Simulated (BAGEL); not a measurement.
# AsBr3 (arsenous tribromide) at HF/6-31G(d) (density fitting with cc-pvqz-jkfit, spherical functions)

What is the vertical ionisation energy of AsBr3 (arsenous tribromide) at HF/6-31G* (density fitting with cc-pvqz-jkfit, spherical functions)? 

Program for the calculation: BAGEL 1.2.2.

## 1. Starting point

The species is AsBr3 (4 atoms), meant as a singlet with charge 0. SMILES: `Br[As](Br)Br`. The shape is that of a PBE0-D4/def2-TZVP optimisation.

Bond lengths: Br1–As2 2.334 Å, As2–Br3 2.334 Å, As2–Br4 2.334 Å. Angles: Br1–As2–Br3 100.1°, Br1–As2–Br4 100.1°, Br3–As2–Br4 100.1°.

## 2. A single-point energy at HF/6-31G(d) (density fitting with cc-pvqz-jkfit, spherical functions)

The input, hf.json:

```json
{ "bagel": [

{
  "title": "molecule",
  "basis": "6-31gs.json",
  "df_basis": "cc-pvqz-jkfit",
  "angstrom": "true",
  "geometry": [
    { "atom": "Br", "xyz": [    0.779010,    0.506390,    1.865670 ] },
    { "atom": "As", "xyz": [   -0.764320,   -0.142470,    0.239520 ] },
    { "atom": "Br", "xyz": [    0.404740,   -1.898580,   -0.758720 ] },
    { "atom": "Br", "xyz": [   -0.419420,    1.534660,   -1.346470 ] }
  ]
},
{
  "title": "hf"
},
{
  "title": "print",
  "file": "orbitals.molden",
  "orbitals": "true"
}

]}
```

The basis set 6-31G* is read from a file made from the Basis Set Exchange's data (not shown).

Started as:

```bash
BAGEL_NUM_THREADS=1 BAGEL hf.json > hf.out
```

Log:

```text
* using 1 threads per process

  ===============================================================
  ===============================================================

  *** Geometry ***

  { "atom" : "Br", "xyz" : [      1.472116,      0.956938,      3.525605 ] },
  { "atom" : "As", "xyz" : [     -1.444355,     -0.269229,      0.452627 ] },
  { "atom" : "Br", "xyz" : [      0.764848,     -3.587796,     -1.433773 ] },
  { "atom" : "Br", "xyz" : [     -0.792589,      2.900087,     -2.544460 ] },

  Number of auxiliary basis functions:      872

  Since a DF basis is specified, we compute 2- and 3-index integrals:
    o Being stored without compression. Storage requirement is 0.114 GB

  Number of basis functions:      128
  Number of electrons      :      138

    * METHOD: MOLECULE                             1.29

  *** RHF ***

  === Nuclear Repulsion ===
  1328.9557624476

      * DIIS with orbital gradients will be used.

  === RHF iteration (6-31gs.json) ===
      0      -9950.22566559          0.00503843           0.97
      1      -9950.27015224          0.00360241           0.93
      2      -9950.29152535          0.00063092           0.96
      3      -9950.29361100          0.00028819           0.98
      4      -9950.29420665          0.00007365           0.93
      5      -9950.29425684          0.00002474           0.96
      6      -9950.29426293          0.00000518           1.00
      7      -9950.29426312          0.00000105           0.95
      8      -9950.29426312          0.00000026           0.96
      9      -9950.29426312          0.00000010           0.96
     10      -9950.29426312          0.00000004           0.94
     11      -9950.29426312          0.00000001           0.94
     12      -9950.29426312          0.00000001           0.94
    * SCF iteration converged.

    * Permanent dipole moment:
           (    0.564544,     0.105236,    -0.176832) a.u.

    * METHOD: HF                                  13.58

    * METHOD: PRINT                                0.04

  ===============================================================
```

Run time: 15 s. Hardware: 1 thread of Arm Neoverse V1, shared host; peak memory 0.46 GiB.

## 3. The doublet cation, same level

The input, job.json:

```json
{ "bagel" : [

{
  "title" : "molecule",
  "basis" : "6-31gs.json",
  "df_basis" : "cc-pvqz-jkfit",
  "angstrom" : true,
  "geometry" : [
    { "atom" : "Br", "xyz" : [    0.779010,    0.506390,    1.865670 ] },
    { "atom" : "As", "xyz" : [   -0.764320,   -0.142470,    0.239520 ] },
    { "atom" : "Br", "xyz" : [    0.404740,   -1.898580,   -0.758720 ] },
    { "atom" : "Br", "xyz" : [   -0.419420,    1.534660,   -1.346470 ] }
  ]
},
{ "title" : "uhf", "charge" : 1, "nopen" : 1 },
{ "title" : "print", "file" : "orbitals.molden", "orbitals" : true }

]}
```

The basis set 6-31G* is read from a file made from the Basis Set Exchange's data (not shown).

Started as:

```bash
BAGEL_NUM_THREADS=1 BAGEL job.json > job.out
```

Log:

```text
* using 1 threads per process

  ===============================================================
  ===============================================================

  *** Geometry ***

  { "atom" : "Br", "xyz" : [      1.472116,      0.956938,      3.525605 ] },
  { "atom" : "As", "xyz" : [     -1.444355,     -0.269229,      0.452627 ] },
  { "atom" : "Br", "xyz" : [      0.764848,     -3.587796,     -1.433773 ] },
  { "atom" : "Br", "xyz" : [     -0.792589,      2.900087,     -2.544460 ] },

  Number of auxiliary basis functions:      872

  Since a DF basis is specified, we compute 2- and 3-index integrals:
    o Being stored without compression. Storage requirement is 0.114 GB

  Number of basis functions:      128
  Number of electrons      :      138

    * METHOD: MOLECULE                             1.31

  *** Open-shell HF ***

  === Nuclear Repulsion ===
  1328.9557624476

      * DIIS with orbital gradients will be used.

  === UHF iteration (6-31gs.json) ===
      0      -9949.81041209          0.01320107           1.81
      1      -9949.87680209          0.01100935           1.88
      2      -9949.90573804          0.00883472           1.87
      3      -9949.93645322          0.00070523           1.90
      4      -9949.93779415          0.00034202           1.95
      5      -9949.93838974          0.00013075           1.94
      6      -9949.93852603          0.00005261           1.91
      7      -9949.93854405          0.00002497           1.94
      8      -9949.93854836          0.00001007           1.90
      9      -9949.93854902          0.00000504           1.97
     10      -9949.93854929          0.00000237           1.90
     11      -9949.93854941          0.00000152           1.95
     12      -9949.93854949          0.00000090           1.93
     13      -9949.93854951          0.00000050           1.89
     14      -9949.93854952          0.00000026           1.92
     15      -9949.93854952          0.00000012           1.93
     16      -9949.93854952          0.00000006           1.95
     17      -9949.93854952          0.00000003           1.96
     18      -9949.93854952          0.00000002           1.92
     19      -9949.93854952          0.00000001           1.97
    * SCF iteration converged.

    * S^2 (UHF) is 0.8146

    * Permanent dipole moment:
           (    0.699819,     0.130450,    -0.219262) a.u.

    * METHOD: UHF                                 39.55

    * METHOD: PRINT                                0.04

  ===============================================================
```

It took 41 s on 1 thread of Arm Neoverse V1, shared host; peak memory 0.46 GiB.

## 4. Results

Level: HF/6-31G* (density fitting with cc-pvqz-jkfit, spherical functions).

| quantity | value |
| --- | --- |
| singlet AsBr3: total energy | -9950.29426 Eh |
| singlet AsBr3: dipole moment | 1.53 D |
| singlet AsBr3: HOMO energy | -10.57 eV |
| singlet AsBr3: LUMO energy | 0.82 eV |
| singlet AsBr3: HOMO–LUMO gap | 11.38 eV |
| doublet cation: total energy | -9949.93855 Eh |
| doublet cation: ⟨S²⟩ | 0.815 |
| vertical ionisation energy (to the doublet cation) | 9.679 eV |

What this shows: The vertical ionisation energy comes to 9.68 eV (223 kcal/mol). The negative HOMO energy of the first species, 10.57 eV, lies 0.89 eV above that difference.
